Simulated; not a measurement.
# Ca2AlO2: a trial structure relaxed, part 4 of 4

Aim: relax a trial structure of Ca2AlO2 and see where it ends.

DFT PBE, scalar-relativistic, plane waves, PAW.

## Step 7: Changing settings: dr2_threshold 1.0e-06

Input file input.yaml:

```yaml
crystal:
  lattice:
    - [5.7989357485, 0.0, 0.0]
    - [-2.8994678743, 5.0220256731, 0.0]
    - [0.0, 0.0, 5.5525028276]
  atoms:
    - { symbol: Ca, position: [0.0, 0.0, 0.5] }
    - { symbol: Ca, position: [0.3333333333, 0.6666666667, 0.5] }
    - { symbol: Al, position: [0.6666666667, 0.3333333333, 0.5] }
    - { symbol: O, position: [0.0, 0.0, 0.1230348027] }
    - { symbol: O, position: [0.0, 0.0, 0.8769651973] }
basis:
  ecutwfc: 420
kpoints:
  mp_grid: { grid: [6, 6, 8] }
hamiltonian:
  xc: pbe
scf:
  occupations: { method: gaussian, width: 0.1 }
  convergence: { dr2_threshold: 1.0e-06 }
output:
  forces: true
  eigenvalues: true
  stress: true
```

Started as:

```sh
$ dft run input.yaml --threads 1 --pin off --max-ram 2560MiB --backend cpu --events-out ev --progress --plain --runs-dir out
```

Standard output (excerpt; [...] marks lines left out):

```text
Warning: scf.convergence.dr2_threshold = 1e-6 eV is looser than this run's default, which is 1e-7 eV or tighter. The error in the forces grows as the threshold's square root, so leave the key out unless less accurate forces are enough
Warning: output.stress: scf.convergence.dr2_threshold = 1e-6 eV is looser than the 5e-10 eV advised for a printed stress (1e-10 eV for each atom of the cell: 5). What an SCF threshold leaves in a stress goes as its square root, and in the free energy as the threshold itself, and one [...]
Warning: RAYON_NUM_THREADS=1 ignored (pool sized by the plan → 1); use --threads N
[...]
Pseudopotentials: kind: paw
[...]
SCF converged after 7 iterations
Free energy (F): -5302.062234 eV
[...]
E sigma→0 (E₀):  -5302.053079 eV
Entropy (-TS):   -0.018312 eV (-3.662 meV/atom)
Fermi energy:    2.752595 eV
[...]
--- Forces (eV/Å), atoms counted from 1 ---
  atom   1  Ca    -0.00000000     0.00000000    -0.00000000
  atom   2  Ca     0.00000000     0.00000000     0.00000000
  atom   3  Al    -0.00000000     0.00000000    -0.00000000
  atom   4  O     -0.00000000     0.00000000    -0.00430439
  atom   5  O      0.00000000    -0.00000000     0.00430439
[...]
--- Stress (GPa, compression-positive) ---
        0.005493       0.000000       0.000000
        0.000000       0.005493      -0.000000
        0.000000      -0.000000      -0.004134
  P = ⅓ Tr σ = 0.0023 GPa (0.023 kbar)
--- Band table (eV; the first three rows and the last of 35) ---
[... band rows left out ...]
[...]
```

It took 14 s on 1 thread of Arm Neoverse V1, shared host; peak memory 0.39 GiB.

| run | ending | energy change | pressure (GPa) | gap (eV) | force (eV/Å) | cycles | time |
| --- | --- | --- | --- | --- | --- | --- | --- |
| step 6 | converged | 0 | 0.0 | 0.00 | 0.00 | - | 91 s |
| variant | converged | 0.0 meV/atom | 0.0 | 0.00 | 0.00 | 7 | 14 s |

Same state: the changed convergence setting leaves the energy within 0.5 meV/atom.

## Step 8: What came out

This closing draws on all 4 parts. Changes of volume or cell count from the first structure of part 1.

| quantity | value |
| --- | --- |
| symmetry at the end (tolerance 0.05 Å) | space group P-6m2 (No. 187) |
| conventional cell | a = 5.799 Å, b = 5.799 Å, c = 5.553 Å, α = 90.00°, β = 90.00°, γ = 120.00° |
| volume | 32.34 Å³/atom |
| energy over the elements (uncorrected; H, N, O, F and Cl as molecules) | -0.18 eV/atom |
| gap on the mesh | none (metal) |

**Reading.** The space group P-6m2 (No. 187) is kept, and the volume per atom grows by 103.6 % from the first guess. A negative formation energy is needed for stability but isn't enough; other structures and compounds were not set against it here. No finished test with a distortion of lower symmetry is shown, so the end may be a saddle point. Some metallic runs here have no spin polarisation while others do, so their energies compare only roughly. Where forces pass 15 eV/Å atoms stand far too close, the PAW spheres overlap strongly and those numbers are rough. Other magnetic orders were not searched.
